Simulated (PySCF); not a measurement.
# MnI2: ligand-field states, part 2 of 2

PySCF 2.14.0. Atoms count from 0. The steps go on from the part before.

### 5 Ligand-field states: state-averaged CASSCF (bond angle at 150°)

The job: settings as JSON, then the geometry in Å.

```
{"job": {"kind": "lf", "basis": {"metal": "x2c-TZVPall", "ligand": "x2c-SVPall"}, "nevpt": true, "reuse": true}, "charge": 0, "metal": "Mn", "open_shell": "d5"}
Mn     0.000000     0.000000     0.000000
I      0.685870     0.000000     2.559703
I      0.685870     0.000000    -2.559703
```

Level: state-averaged CASSCF of the metal d shell, SC-NEVPT2 on the averaged canonical orbitals, state-interaction spin-orbit coupling.

Log:

```text
basis functions 120, electrons 131, active (5e, 5o)
start from the orbitals of the previous structure
stage 1: DIIS on the effective Fock matrix, level shift 0.30
cycle   1  E = -15381.0203773526  dE = -1.538e+04  max|g| = 1.365e+00
cycle   2  E = -15381.3821266677  dE = -3.617e-01  max|g| = 2.654e-01
cycle   3  E = -15381.3556048604  dE =  2.652e-02  max|g| = 2.363e-01
cycle   4  E = -15381.4059752339  dE = -5.037e-02  max|g| = 1.482e-01
cycle   5  E = -15381.4307960189  dE = -2.482e-02  max|g| = 1.056e-01
cycle   6  E = -15381.3944550031  dE =  3.634e-02  max|g| = 1.868e-01
cycle   7  E = -15381.3468648358  dE =  4.759e-02  max|g| = 2.606e-01
cycle   8  E = -15381.1740368845  dE =  1.728e-01  max|g| = 4.545e-01
cycle   9  E = -15380.7040300119  dE =  4.700e-01  max|g| = 8.155e-01
cycle  10  E = -15379.8548736365  dE =  8.492e-01  max|g| = 1.193e+00
cycle  11  E = -15379.1405045172  dE =  7.144e-01  max|g| = 1.457e+00
cycle  12  E = -15378.4595222435  dE =  6.810e-01  max|g| = 1.720e+00
cycle  13  E = -15377.8508627756  dE =  6.087e-01  max|g| = 1.946e+00
cycle  14  E = -15377.3796647987  dE =  4.712e-01  max|g| = 2.112e+00
cycle  15  E = -15376.6366590669  dE =  7.430e-01  max|g| = 2.339e+00
stage 2: quasi-Newton rotations from the point of smallest gradient
cycle  17  E = -15381.4516923991  dE = -2.090e-02  max|g| = 2.946e-02
cycle  18  E = -15381.4525269677  dE = -8.346e-04  max|g| = 4.586e-02
cycle  19  E = -15381.4535101290  dE = -9.832e-04  max|g| = 3.669e-03
cycle  20  E = -15381.4535403219  dE = -3.019e-05  max|g| = 1.692e-03
cycle  21  E = -15381.4535442810  dE = -3.959e-06  max|g| = 4.394e-04
cycle  22  E = -15381.4535445629  dE = -2.819e-07  max|g| = 1.440e-04
cycle  23  E = -15381.4535446029  dE = -3.999e-08  max|g| = 2.663e-05
cycle  24  E = -15381.4535446052  dE = -2.328e-09  max|g| = 1.024e-05
cycle  25  E = -15381.4535446054  dE = -2.055e-10  max|g| = 2.541e-06
converged average energy = -15381.4535446054

 mult deg   label        CASSCF/cm-1   NEVPT2/cm-1
   6   1   6A1                 0.0           0.0
   4   1   4B1             29583.2       27007.6
   4   1   4B2             29607.7       27054.4
   4   1   4B1             29768.3       27072.6
   4   1   4A2             29769.8       27087.3
   4   1   4A1             29625.7       27097.8
   4   1   4A1             29561.6       27117.3
   4   1   4A2             29649.2       27123.6
   4   1   4B2             30272.2       27763.1
   4   1   4A1             30272.2       27763.1
   4   1   4A2             33645.3       29099.9
   4   1   4B1             33767.5       29372.3
   4   1   4B2             34853.4       30492.9
   4   1   4A1             36387.0       31988.7
   4   1   4B2             36411.1       32030.1
   4   1   4A1             37544.7       33141.1
   4   1   4B1             37975.5       33537.4
   4   1   4A2             38222.6       33889.5
   2   1   2A2             42462.2       39647.2
   2   1   2B1             42464.0       39651.7
   2   1   2A1             42515.8       39685.9
   2   1   2B2             42529.2       39688.2
   2   1   2A2             42550.6       39745.4
   2   1   2B1             42583.2       39772.3
   2   1   2A1             42585.3       39784.8
   2   1   2A1             42464.7       39787.7
   2   1   2B2             42465.1       39791.8
   2   1   2B1             42614.9       40044.3
   2   1   2A2             42614.8       40045.7
   2   1   2B2             42728.5       40153.5
   2   1   2A1             42728.5       40153.5
   2   1   2B2             47978.3       41841.8
   2   1   2A1             47952.5       41870.8
   2   1   2A1             48373.3       42630.1
   2   1   2A2             48266.7       42661.9
   2   1   2B1             48230.4       42702.2
   2   1   2A2             49124.6       43132.1
   2   1   2B2             48968.8       43195.5
   2   1   2B1             49331.5       43424.9
   2   1   2A2             49153.2       43648.9
   2   1   2B1             49152.5       43654.4
   4   1   4B2             50456.5       44366.0
   2   1   2B2             50079.8       44716.4
   4   1   4B1             50501.6       44749.1
   2   1   2A1             50105.6       44761.6
   4   1   4A1             50520.6       44781.0
   4   1   4B2             50521.6       44783.0
   4   1   4A2             50584.4       44784.9
   4   1   4A2             51066.3       45237.0
   4   1   4B1             51066.2       45237.6
   2   1   2A1             51081.0       45809.7
   2   1   2B2             51081.1       45809.8
   2   1   2B1             51293.0       45903.8
   2   1   2A2             51294.0       45906.3
   2   1   2B2             51521.7       45957.9
   2   1   2A1             51530.5       45973.2
   2   1   2B1             51872.2       46479.9
   2   1   2A2             51996.1       46734.3
   2   1   2B2             52218.5       47153.2
   2   1   2B1             52208.7       47417.4

spin-orbit levels / cm-1
      0.00  x2  6A1 1.00
      0.90  x2  6A1 1.00
      2.58  x2  6A1 1.00
  26999.08  x2  4B1 0.96 4A2 0.03
  27003.77  x2  4B1 0.96
  27021.80  x2  4B2 0.64 4A1 0.21 4B1 0.06
  27036.09  x2  4B2 0.75 4B1 0.09 4A1 0.07
  27054.23  x2  4B1 0.68 4A2 0.30
  27069.19  x2  4B1 0.67 4B2 0.13 4A2 0.13
  27078.04  x2  4A2 0.55 4A1 0.32 4B2 0.07
  27099.67  x2  4A2 0.53 4A1 0.20 4B1 0.19
  27108.25  x2  4A1 0.60 4A1 0.17 4A2 0.10
  27112.30  x2  4A1 0.62 4A1 0.35
  27118.68  x2  4A2 0.73 4A1 0.11 4A1 0.09
  27123.79  x2  4A2 0.30 4A2 0.21 4A1 0.18
  27134.82  x2  4A2 0.58 4A1 0.13 4A1 0.07
  27138.65  x2  4A1 0.38 4A2 0.24 4A1 0.18
  27757.11  x2  4A1 0.50 4B2 0.50
  27765.56  x2  4B2 0.50 4A1 0.50
  27767.91  x2  4A1 0.50 4B2 0.50
  27768.87  x2  4A1 0.50 4B2 0.50
  28890.90  x2  4A2 0.71 4B1 0.28
  29021.79  x2  4A2 0.89 4B1 0.09
  29353.30  x2  4B1 0.89 4A2 0.08
  29518.45  x2  4B1 0.71 4A2 0.28
  30442.25  x2  4B2 0.97
  30462.19  x2  4B2 0.97
  31936.04  x2  4A1 0.60 4B2 0.39
  31996.91  x2  4A1 0.76 4B2 0.22
  32067.69  x2  4B2 0.76 4A1 0.22
```

It took 18 s on 1 thread of Intel Xeon Platinum 8259CL at 2.50GHz, shared host; peak memory 0.33 GiB.

In short:

```csv
quantity,value
spin-orbit constant ζ,295 cm⁻¹
```

Powder susceptibility:

```csv
T (K),χT (cm³ K/mol),μ(eff)
2,4.272,5.84
20,4.385,5.92
100,4.386,5.92
300,4.386,5.92
```

### 6 Ligand-field states: state-averaged CASSCF (bond angle at 135°)

The job: settings as JSON, then the geometry in Å.

```
{"job": {"kind": "lf", "basis": {"metal": "x2c-TZVPall", "ligand": "x2c-SVPall"}, "nevpt": true, "reuse": true}, "charge": 0, "metal": "Mn", "open_shell": "d5"}
Mn     0.000000     0.000000     0.000000
I      1.014111     0.000000     2.448281
I      1.014111     0.000000    -2.448281
```

With the program's defaults for keys left out, this is: state-averaged CASSCF of the metal d shell, SC-NEVPT2 on the averaged canonical orbitals, state-interaction spin-orbit coupling.

Log:

```text
basis functions 120, electrons 131, active (5e, 5o)
start from the orbitals of the previous structure
stage 1: DIIS on the effective Fock matrix, level shift 0.30
cycle   1  E = -15380.6425091816  dE = -1.538e+04  max|g| = 1.751e+00
cycle   2  E = -15381.2458313639  dE = -6.033e-01  max|g| = 3.412e-01
cycle   3  E = -15381.3888130281  dE = -1.430e-01  max|g| = 1.867e-01
cycle   4  E = -15381.3874480770  dE =  1.365e-03  max|g| = 1.830e-01
cycle   5  E = -15381.4248017758  dE = -3.735e-02  max|g| = 1.136e-01
cycle   6  E = -15381.3793917154  dE =  4.541e-02  max|g| = 1.827e-01
cycle   7  E = -15381.2317085551  dE =  1.477e-01  max|g| = 3.476e-01
cycle   8  E = -15380.5485482536  dE =  6.832e-01  max|g| = 8.749e-01
cycle   9  E = -15379.1893579325  dE =  1.359e+00  max|g| = 1.423e+00
cycle  10  E = -15377.4168579821  dE =  1.772e+00  max|g| = 2.058e+00
cycle  11  E = -15376.2478575328  dE =  1.169e+00  max|g| = 2.375e+00
cycle  12  E = -15375.7931575477  dE =  4.547e-01  max|g| = 2.471e+00
cycle  13  E = -15375.7396479373  dE =  5.351e-02  max|g| = 2.463e+00
cycle  14  E = -15376.3793971385  dE = -6.397e-01  max|g| = 2.251e+00
cycle  15  E = -15376.4956422507  dE = -1.162e-01  max|g| = 2.261e+00
stage 2: quasi-Newton rotations from the point of smallest gradient
cycle  17  E = -15381.4458471845  dE = -2.105e-02  max|g| = 2.173e-02
cycle  18  E = -15381.4472319141  dE = -1.385e-03  max|g| = 2.374e-02
cycle  19  E = -15381.4475986373  dE = -3.667e-04  max|g| = 1.022e-02
cycle  20  E = -15381.4476564520  dE = -5.781e-05  max|g| = 1.883e-03
cycle  21  E = -15381.4476618735  dE = -5.422e-06  max|g| = 4.790e-04
cycle  22  E = -15381.4476625051  dE = -6.316e-07  max|g| = 1.393e-04
cycle  23  E = -15381.4476625649  dE = -5.980e-08  max|g| = 3.670e-05
cycle  24  E = -15381.4476625721  dE = -7.183e-09  max|g| = 1.367e-05
cycle  25  E = -15381.4476625724  dE = -3.729e-10  max|g| = 4.152e-06
converged average energy = -15381.4476625724

 mult deg   label        CASSCF/cm-1   NEVPT2/cm-1
   6   1   6A1                 0.0           0.0
   4   1   4B1             29423.3       26643.9
   4   1   4A2             29579.4       26838.3
   4   1   4B1             29683.5       26991.3
   4   1   4B2             29566.9       26991.9
   4   1   4A1             29535.0       27056.7
   4   1   4A1             29650.2       27150.3
   4   1   4A2             29727.7       27175.7
   4   1   4B2             30208.3       27690.9
   4   1   4A1             30208.2       27690.9
   4   1   4A2             33587.1       29023.1
   4   1   4B1             33892.7       29667.1
   4   1   4B2             34698.4       30275.7
   4   1   4A1             36424.3       32014.2
   4   1   4B2             36517.1       32166.4
   4   1   4A1             37505.9       33082.4
   4   1   4B1             37680.4       33172.4
   4   1   4A2             38185.2       33899.1
   2   1   2A2             42330.1       39423.5
   2   1   2B1             42340.5       39431.2
   2   1   2A1             42353.2       39446.4
   2   1   2B2             42373.5       39457.0
   2   1   2A2             42441.9       39632.5
   2   1   2B1             42487.8       39657.1
   2   1   2A1             42494.0       39661.9
   2   1   2B2             42439.0       39739.0
   2   1   2A1             42433.8       39750.5
   2   1   2B1             42570.5       39960.6
   2   1   2A2             42569.4       39962.9
   2   1   2B2             42624.7       40008.6
   2   1   2A1             42624.9       40008.8
   2   1   2B2             47707.9       41458.6
   2   1   2A1             47644.1       41520.6
   2   1   2A2             48179.9       42268.3
   2   1   2A1             48301.2       42462.9
   2   1   2B1             48243.2       42658.1
   2   1   2A2             48929.5       43086.7
   2   1   2B2             49009.5       43290.6
   2   1   2B1             49265.4       43483.9
   2   1   2B1             49045.7       43491.9
   2   1   2A2             49051.6       43499.0
   4   1   4B2             50309.1       44248.9
   2   1   2B2             50029.5       44654.5
   4   1   4B1             50418.6       44716.4
   4   1   4A1             50519.3       44728.7
   4   1   4B2             50523.4       44729.9
   4   1   4A2             50563.3       44757.2
   2   1   2A1             50142.6       44856.3
   4   1   4A2             50937.4       45121.5
   4   1   4B1             50936.5       45127.1
   2   1   2B1             51230.8       45842.7
   2   1   2B2             51152.3       45855.6
   2   1   2A1             51151.2       45857.3
   2   1   2A2             51240.6       45866.6
   2   1   2B2             51419.8       45896.8
   2   1   2A1             51460.0       45958.6
   2   1   2B1             51769.8       46331.6
   2   1   2A2             52072.6       46924.2
   2   1   2B2             52237.4       47189.1
   2   1   2A2             52133.1       47317.4

spin-orbit levels / cm-1
      0.00  x2  6A1 1.00
      0.97  x2  6A1 1.00
      2.46  x2  6A1 1.00
  26634.69  x2  4B1 0.98
  26641.21  x2  4B1 0.99
  26833.94  x2  4A2 0.98
  26840.47  x2  4A2 0.95
  26972.42  x2  4B2 0.65 4B1 0.23 4A1 0.10
  26980.19  x2  4B2 0.65 4B1 0.28 4A1 0.05
  26990.14  x2  4B1 0.90 4B2 0.06
  26998.65  x2  4B1 0.53 4B2 0.42
  27054.27  x2  4A1 0.95 4B2 0.03
  27071.89  x2  4A1 0.85 4B2 0.14
  27142.75  x2  4A1 0.86 4A2 0.13
  27156.45  x2  4A1 0.94 4A2 0.03
  27175.32  x2  4A2 0.88 4A1 0.11
  27181.19  x2  4A2 0.93 4A1 0.05
  27684.59  x2  4A1 0.50 4B2 0.49
  27693.57  x2  4B2 0.50 4A1 0.50
  27695.56  x2  4A1 0.50 4B2 0.50
  27697.19  x2  4B2 0.50 4A1 0.49
  28893.45  x2  4A2 0.87 4B1 0.11
  28958.35  x2  4A2 0.96
  29628.99  x2  4B1 0.96
  29732.12  x2  4B1 0.87 4A2 0.11
  30226.88  x2  4B2 0.97
  30258.03  x2  4B2 0.96
  31990.36  x2  4A1 0.81 4B2 0.18
  32031.45  x2  4A1 0.95 4B2 0.03
  32183.80  x2  4B2 0.92 4A1 0.05
```

It took 19 s on 1 thread of Intel Xeon Platinum 8259CL at 2.50GHz, shared host; peak memory 0.33 GiB.

From this job:

```csv
quantity,value
spin-orbit constant ζ,292 cm⁻¹
```

Powder susceptibility:

```csv
T (K),χT (cm³ K/mol),μ(eff)
2,4.279,5.85
20,4.385,5.92
100,4.386,5.92
300,4.386,5.92
```

### 7 Ligand-field states: state-averaged CASSCF (bond angle at 120°)

The job: settings as JSON, then the geometry in Å.

```
{"job": {"kind": "lf", "basis": {"metal": "x2c-TZVPall", "ligand": "x2c-SVPall"}, "nevpt": true, "reuse": true}, "charge": 0, "metal": "Mn", "open_shell": "d5"}
Mn     0.000000     0.000000     0.000000
I      1.325000     0.000000     2.294967
I      1.325000     0.000000    -2.294967
```

Method: state-averaged CASSCF of the metal d shell, SC-NEVPT2 on the averaged canonical orbitals, state-interaction spin-orbit coupling.

Log:

```text
basis functions 120, electrons 131, active (5e, 5o)
start from the orbitals of the previous structure
stage 1: DIIS on the effective Fock matrix, level shift 0.30
cycle   1  E = -15380.6902559711  dE = -1.538e+04  max|g| = 1.812e+00
cycle   2  E = -15381.1879102349  dE = -4.977e-01  max|g| = 3.793e-01
cycle   3  E = -15381.3598461326  dE = -1.719e-01  max|g| = 3.231e-01
cycle   4  E = -15381.3772049726  dE = -1.736e-02  max|g| = 1.481e-01
cycle   5  E = -15381.4185538294  dE = -4.135e-02  max|g| = 7.672e-02
cycle   6  E = -15381.3848992312  dE =  3.365e-02  max|g| = 1.787e-01
cycle   7  E = -15381.2651929456  dE =  1.197e-01  max|g| = 3.690e-01
cycle   8  E = -15380.7974221074  dE =  4.678e-01  max|g| = 7.509e-01
cycle   9  E = -15379.8179039174  dE =  9.795e-01  max|g| = 1.124e+00
cycle  10  E = -15378.2614473296  dE =  1.556e+00  max|g| = 1.784e+00
cycle  11  E = -15377.2827031275  dE =  9.787e-01  max|g| = 2.086e+00
cycle  12  E = -15376.8128373789  dE =  4.699e-01  max|g| = 2.240e+00
cycle  13  E = -15376.2311406970  dE =  5.817e-01  max|g| = 2.397e+00
cycle  14  E = -15375.8975530040  dE =  3.336e-01  max|g| = 2.476e+00
cycle  15  E = -15375.2892881464  dE =  6.083e-01  max|g| = 2.598e+00
stage 2: quasi-Newton rotations from the point of smallest gradient
cycle  17  E = -15381.4362131587  dE = -1.766e-02  max|g| = 6.584e-02
cycle  18  E = -15381.4382807165  dE = -2.068e-03  max|g| = 2.331e-02
cycle  19  E = -15381.4388366203  dE = -5.559e-04  max|g| = 5.121e-03
cycle  20  E = -15381.4388727409  dE = -3.612e-05  max|g| = 1.558e-03
cycle  21  E = -15381.4388781400  dE = -5.399e-06  max|g| = 5.253e-04
cycle  22  E = -15381.4388785734  dE = -4.334e-07  max|g| = 1.186e-04
cycle  23  E = -15381.4388786272  dE = -5.385e-08  max|g| = 3.530e-05
cycle  24  E = -15381.4388786325  dE = -5.310e-09  max|g| = 1.675e-05
cycle  25  E = -15381.4388786329  dE = -3.711e-10  max|g| = 3.493e-06
converged average energy = -15381.4388786329

 mult deg   label        CASSCF/cm-1   NEVPT2/cm-1
   6   1   6A1                 0.0           0.0
   4   1   4B1             29140.3       26081.4
   4   1   4A2             29406.2       26480.9
   4   1   4B2             29477.2       26830.5
   4   1   4B1             29569.0       26832.4
   4   1   4A1             29475.3       26981.1
   4   1   4A1             29686.8       27194.6
   4   1   4A2             29733.3       27227.8
   4   1   4B2             30119.0       27593.4
   4   1   4A1             30119.0       27593.4
   4   1   4A2             33540.8       28969.1
   4   1   4B2             34476.7       29970.9
   4   1   4B1             34117.4       30115.7
   4   1   4A1             36468.9       32049.3
   4   1   4B2             36676.4       32372.8
   4   1   4B1             37323.0       32728.4
   4   1   4A1             37446.2       32997.6
   4   1   4A2             38110.5       33871.0
   2   1   2B1             42135.4       39062.4
   2   1   2B2             42162.1       39072.5
   2   1   2A2             42124.1       39090.5
   2   1   2A1             42145.0       39119.1
   2   1   2A2             42293.1       39425.0
   2   1   2B1             42341.6       39435.0
   2   1   2A1             42361.0       39495.5
   2   1   2A1             42328.9       39573.8
   2   1   2B2             42338.5       39614.1
   2   1   2B2             42507.5       39836.6
   2   1   2A1             42508.8       39839.3
   2   1   2A2             42499.8       39840.3
   2   1   2B1             42503.5       39841.0
   2   1   2B2             47330.0       40915.0
   2   1   2A1             47235.8       41025.0
   2   1   2A2             47815.1       41526.1
   2   1   2A1             48133.1       42159.2
   2   1   2B1             48215.6       42534.7
   2   1   2A2             48854.9       43201.7
   2   1   2B1             48891.0       43240.6
   2   1   2A2             48946.7       43266.0
   2   1   2B2             49025.9       43368.2
   2   1   2B1             49211.3       43603.3
   4   1   4B2             50170.7       44180.1
   2   1   2B2             49928.0       44500.6
   4   1   4B2             50515.7       44654.2
   4   1   4A1             50505.0       44657.5
   4   1   4B1             50349.6       44711.0
   4   1   4A2             50524.9       44718.4
   4   1   4A2             50782.7       44992.6
   4   1   4B1             50780.8       45021.6
   2   1   2A1             50227.0       45037.8
   2   1   2B1             51130.2       45698.7
   2   1   2B2             51178.6       45736.8
   2   1   2A2             51173.1       45797.3
   2   1   2A1             51193.3       45820.9
   2   1   2B2             51369.8       45993.8
   2   1   2A1             51460.3       46059.1
   2   1   2B1             51640.8       46164.5
   2   1   2A2             52049.1       47205.2
   2   1   2A2             52221.2       47223.4
   2   1   2B1             52062.0       47253.4

spin-orbit levels / cm-1
      0.00  x2  6A1 1.00
      1.18  x2  6A1 1.00
      2.40  x2  6A1 1.00
  26071.06  x2  4B1 0.99
  26078.74  x2  4B1 0.99
  26477.56  x2  4A2 0.99
  26482.91  x2  4A2 0.98
  26823.87  x2  4B2 0.91 4B1 0.04 4A1 0.04
  26826.80  x2  4B2 0.92 4B1 0.07
  26828.60  x2  4B1 0.91 4B2 0.08
  26834.47  x2  4B1 0.96
  26977.49  x2  4A1 0.99
  26989.51  x2  4A1 0.96 4B2 0.04
  27188.21  x2  4A1 0.94 4A2 0.06
  27198.51  x2  4A1 0.99
  27225.06  x2  4A2 0.94 4A1 0.06
  27231.60  x2  4A2 0.99
  27586.25  x2  4A1 0.50 4B2 0.49
  27595.69  x2  4B2 0.50 4A1 0.50
  27598.28  x2  4A1 0.50 4B2 0.49
  27600.15  x2  4B2 0.51 4A1 0.49
  28880.21  x2  4A2 0.93 4B1 0.04
  28906.13  x2  4A2 0.96
  29925.65  x2  4B2 0.97
  29964.85  x2  4B2 0.93
  30069.69  x2  4B1 0.96
  30139.03  x2  4B1 0.93 4A2 0.05
  32041.36  x2  4A1 0.92 4B2 0.07
  32066.52  x2  4A1 0.96
  32364.73  x2  4B2 0.92 4A1 0.03
```

Wall time 19 s (1 thread of Intel Xeon Platinum 8259CL at 2.50GHz, shared host); peak memory 0.33 GiB.

Key values:

```csv
quantity,value
spin-orbit constant ζ,289 cm⁻¹
```

Powder susceptibility:

```csv
T (K),χT (cm³ K/mol),μ(eff)
2,4.277,5.85
20,4.385,5.92
100,4.386,5.92
300,4.386,5.92
```

### 8 The runs side by side

From the NEVPT2 states (cm⁻¹; the spread is that of the fitted one-electron ligand-field levels):

```csv
step,setting,ground state,next state,orbital spread,Racah B,ζ,"μ(eff), 300 K"
2,as given,6Sigmag+,4Deltag at 27067,3064,872,298,5.92
3,bond angle at 170,6A1,4A1 at 27067,3044,872,298,5.92
4,bond angle at 160,6A1,4B2 at 27066,2984,872,297,5.92
5,bond angle at 150,6A1,4B1 at 27008,2887,871,295,5.92
6,bond angle at 135,6A1,4B1 at 26644,2915,870,292,5.92
7,bond angle at 120,6A1,4B1 at 26081,3288,869,289,5.92
```

### 9 Outcome

This closing draws on all 2 parts.

| quantity | value |
| --- | --- |
| spin-orbit constant ζ (step 2, state-averaged CASSCF) | 298 cm⁻¹ |
| ground multiplicity, μ(eff) at 300 K (step 2, 2 donors at 2.65 Å) | 6, 5.92 μB |
| ground multiplicity, μ(eff) at 300 K (step 3, 2 donors at 2.65 Å) | 6, 5.92 μB |
| ground multiplicity, μ(eff) at 300 K (step 4, 2 donors at 2.65 Å) | 6, 5.92 μB |
| ground multiplicity, μ(eff) at 300 K (step 5, 2 donors at 2.65 Å) | 6, 5.92 μB |
| ground multiplicity, μ(eff) at 300 K (step 6, 2 donors at 2.65 Å) | 6, 5.92 μB |
| ground multiplicity, μ(eff) at 300 K (step 7, 2 donors at 2.65 Å) | 6, 5.92 μB |

**Reading.** The spread of the ligand-field levels runs from 2887 cm⁻¹ (bond angle at 150) to 3288 cm⁻¹ (bond angle at 120); μ(eff) at 300 K: 5.92 μB.
